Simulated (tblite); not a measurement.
**SiHCl2F (SMILES F[SiH](Cl)Cl) at IPEA1-xTB**

What is the vertical electron affinity of SiHCl2F at IPEA1-xTB? 

The results are computed with tblite 0.8.0.

19 further runs of the same task are left out: 19 set aside as unsound or not needed.

## Step 1: Starting point

SiHCl2F: 5 atoms, total charge 0, spin state singlet. As SMILES, `F[SiH](Cl)Cl`. The shape is that of a PBE0-D4/def2-TZVP optimisation.

Bond lengths: F1–Si2 1.581 Å, Si2–Cl3 2.024 Å, Si2–Cl4 2.024 Å, Si2–H5 1.467 Å. Angles: F1–Si2–Cl3 108.4°, F1–Si2–Cl4 108.4°, Cl3–Si2–Cl4 110.2°, F1–Si2–H5 109.1°, Cl3–Si2–H5 110.4°, Cl4–Si2–H5 110.4°.

## Step 2: Energy and forces at IPEA1-xTB

Input file run.py:

```python
import json
import numpy as np
from ase import Atoms
from tblite.ase import TBLite
from ase.units import kcal, mol as mol_
from ase.units import Debye

atoms = Atoms(
    symbols=["F", "Si", "Cl", "Cl", "H"],
    positions=[
        [0.035500, -0.682700, 1.466900],
        [0.115700, -0.048400, 0.020800],
        [-0.511900, 1.872300, 0.131500],
        [-1.092800, -1.108700, -1.208300],
        [1.503300, -0.106100, -0.452400],
    ],
)
start = atoms.get_positions()

atoms.calc = TBLite(method="IPEA1-xTB", accuracy=0.1, spin_polarization=1.0)
print(f"E: {atoms.get_potential_energy() / (kcal / mol_):.6f} kcal/mol")
print(f"Dipole: {np.linalg.norm(atoms.get_dipole_moment()) / Debye:.4f} D")
for a, q in zip(atoms, atoms.get_charges()):
    print(f"{a.symbol}{a.index + 1} {q:+.4f}")
print("Forces (eV/angstrom):")
for a, F in zip(atoms, atoms.get_forces()):
    print(f"{a.symbol:<2} {F[0]:11.6f} {F[1]:11.6f} {F[2]:11.6f}")
json.dump(dict(energy=atoms.get_potential_energy(), forces=atoms.get_forces().tolist(), dipole=atoms.get_dipole_moment().tolist(), charges=atoms.get_charges().tolist(),
               symbols=atoms.get_chemical_symbols(), start=start.tolist(), final=atoms.positions.tolist()), open("results.json", "w"))
```

Started as:

```sh
$ python run.py
```

The program printed:

```text
------------------------------------------------------------
  cycle        total energy    energy error   density error
------------------------------------------------------------
      1     -16.80646314371  -1.6856419E+01   3.6830360E-01
      2     -16.85614136908  -4.9678225E-02   2.2170096E-01
      3     -16.83726017608   1.8881193E-02   8.7350837E-02
      4     -16.86382705258  -2.6566877E-02   1.4554400E-02
      5     -16.86454796679  -7.2091421E-04   4.5586758E-03
      6     -16.86458936406  -4.1397270E-05   3.5495568E-03
      7     -16.86465198900  -6.2624937E-05   8.1692660E-04
      8     -16.86465581012  -3.8211253E-06   4.1547568E-05
      9     -16.86465581509  -4.9686371E-09   2.0340946E-05
     10     -16.86465581732  -2.2276119E-09   1.0815005E-06
------------------------------------------------------------

 total:                                   0.007 sec
E: -10582.731299 kcal/mol
Dipole: 1.7185 D
F1 -0.1675
Si2 +0.3864
Cl3 -0.0992
Cl4 -0.0992
H5 -0.0205
Forces (eV/angstrom):
F     0.059635    0.145643   -0.350070
Si   -0.328098    0.515626   -1.006243
Cl    0.523235   -1.481604   -0.059068
Cl    0.965718    0.786891    0.960825
H    -1.220490    0.033443    0.454557
```

It took 0.18 s on 1 thread of Intel Xeon Platinum 8488C (Sapphire Rapids), shared host.

## Step 3: The doublet anion

Input file geom.xyz:

```xyz
5

F      0.035500    -0.682700     1.466900
Si     0.115700    -0.048400     0.020800
Cl    -0.511900     1.872300     0.131500
Cl    -1.092800    -1.108700    -1.208300
H      1.503300    -0.106100    -0.452400
```

Input file script.py:

```python
"""IPEA1-xTB energy and gradient"""
import json
import numpy as np
from tblite.interface import Calculator
from tblite.interface import symbols_to_numbers

symbols = list(map(str, np.loadtxt("geom.xyz", skiprows=2, usecols=0, dtype=str, ndmin=1)))
numbers = np.array(symbols_to_numbers(symbols))
positions = np.loadtxt("geom.xyz", skiprows=2, usecols=(1, 2, 3), ndmin=2) / 0.52917721

calculator = Calculator("IPEA1-xTB", numbers, positions, charge=-1, uhf=1)
calculator.set("accuracy", 0.1)
calculator.add("spin-polarization", 1.0)
sp = calculator.singlepoint()

print(f"E(total): {sp.get('energy'):.8f} Eh")
eps = np.atleast_2d(sp.get("orbital-energies")) * 27.211386
occ = np.atleast_2d(sp.get("orbital-occupations"))
filled = occ.sum(axis=0) if eps.shape[0] == 1 else occ[0]
homo = np.nonzero(filled > 0.5)[0].max()
print("  MO   occupation   energy/eV")
for i in range(max(0, homo - 4), min(eps.shape[1], homo + 5)):
    print(f"{i + 1:4d} {filled[i]:10.4f} {eps[0, i]:12.4f}")
mu = sp.get("dipole") * 2.541746
print(f"Dipole moment: {np.linalg.norm(mu):.4f} D, components " + " ".join(f"{c:.4f}" for c in mu))
q = sp.get("charges")
g = sp.get("gradient")
print("atom     charge      dE/dx        dE/dy        dE/dz   (Eh/bohr)")
for i, s in enumerate(symbols):
    print(f"{s:<2}{i + 1:<3} {q[i]:9.4f} {g[i, 0]:12.7f} {g[i, 1]:12.7f} {g[i, 2]:12.7f}")
print(f"gradient norm {np.linalg.norm(g):.6f} Eh/bohr")
out = {k: np.asarray(sp.get(k)).tolist() for k in ("energy", "gradient", "charges", "dipole", "orbital-energies", "orbital-occupations")}
out.update(symbols=symbols, positions=(positions * 0.529177210903).tolist())
json.dump(out, open("results.json", "w"))
```

Started as:

```sh
$ python script.py
```

The program printed:

```text
------------------------------------------------------------
  cycle        total energy    energy error   density error
------------------------------------------------------------
      1     -16.91122796790  -1.6961184E+01   3.6645136E-01
      2     -16.93980846417  -2.8580496E-02   2.4281872E-01
      3     -16.93077459654   9.0338676E-03   1.1618288E-01
      4     -16.94632659205  -1.5551996E-02   3.9326932E-02
      5     -16.94735691943  -1.0303274E-03   2.7451712E-02
      6     -16.94758573616  -2.2881673E-04   1.9989814E-02
      7     -16.94777905881  -1.9332264E-04   1.0194968E-02
      8     -16.94788219503  -1.0313622E-04   3.5570385E-03
      9     -16.94789298768  -1.0792657E-05   7.8975582E-04
     10     -16.94789319034  -2.0265321E-07   3.6577676E-04
     11     -16.94789331033  -1.1999072E-07   1.7018520E-05
     12     -16.94789330917   1.1607497E-09   4.6829584E-05
     13     -16.94789331122  -2.0490312E-09   3.4293377E-06
     14     -16.94789331123  -1.0388135E-11   2.6694231E-06
     15     -16.94789331123  -6.3629102E-12   2.1475887E-07
------------------------------------------------------------

 total:                                   0.009 sec
E(total): -16.94789331 Eh
  MO   occupation   energy/eV
  10     1.0000      -9.3462
  11     1.0000      -9.2268
  12     1.0000      -8.9906
  13     1.0000      -8.7985
  14     0.8602       0.0762
  15     0.1398       0.1702
  16     0.0000       0.4477
  17     0.0000       1.1785
  18     0.0000       2.6071
Dipole moment: 3.3504 D, components 2.4080 -1.2678 1.9543
atom     charge      dE/dx        dE/dy        dE/dz   (Eh/bohr)
F 1     -0.2615    0.0104511    0.0063679   -0.0186667
Si2      0.0849   -0.0534341   -0.0244434    0.0774677
Cl3     -0.3501    0.0078931   -0.0222043   -0.0277601
Cl4     -0.3502    0.0183487    0.0312803   -0.0037233
H 5     -0.1231    0.0167413    0.0089995   -0.0273177
gradient norm 0.117109 Eh/bohr
```

Run time: 0.16 s. Hardware: 1 thread of Intel Xeon Platinum 8488C (Sapphire Rapids), shared host.

## Step 4: Summary of results

At IPEA1-xTB:

| quantity | value |
| --- | --- |
| singlet SiHCl2F: total energy | -16.86466 Eh |
| singlet SiHCl2F: dipole moment | 1.72 D |
| singlet SiHCl2F: largest force on an atom | 1.573 eV/Å |
| doublet anion: total energy | -16.94789 Eh |
| doublet anion: HOMO energy (as the program lists it) | 0.08 eV |
| doublet anion: LUMO energy (as the program lists it) | 0.17 eV |
| doublet anion: largest force on an atom | 5.000 eV/Å |
| vertical electron affinity (to the doublet anion) | 2.265 eV |

**Reading.** The largest force (singlet SiHCl2F) is 1.57 eV/Å: the shape isn't a stationary point for this species at this level. A minimal valence basis can't be trusted even for the sign of an electron affinity. xTB total energies overstate such differences by several eV unless an empirical shift is taken off; none is applied here. Mulliken charges (singlet SiHCl2F) run from -0.17 on F1 to +0.39 on Si2. Mulliken charges (doublet anion) run from -0.35 on Cl4 to +0.08 on Si2.
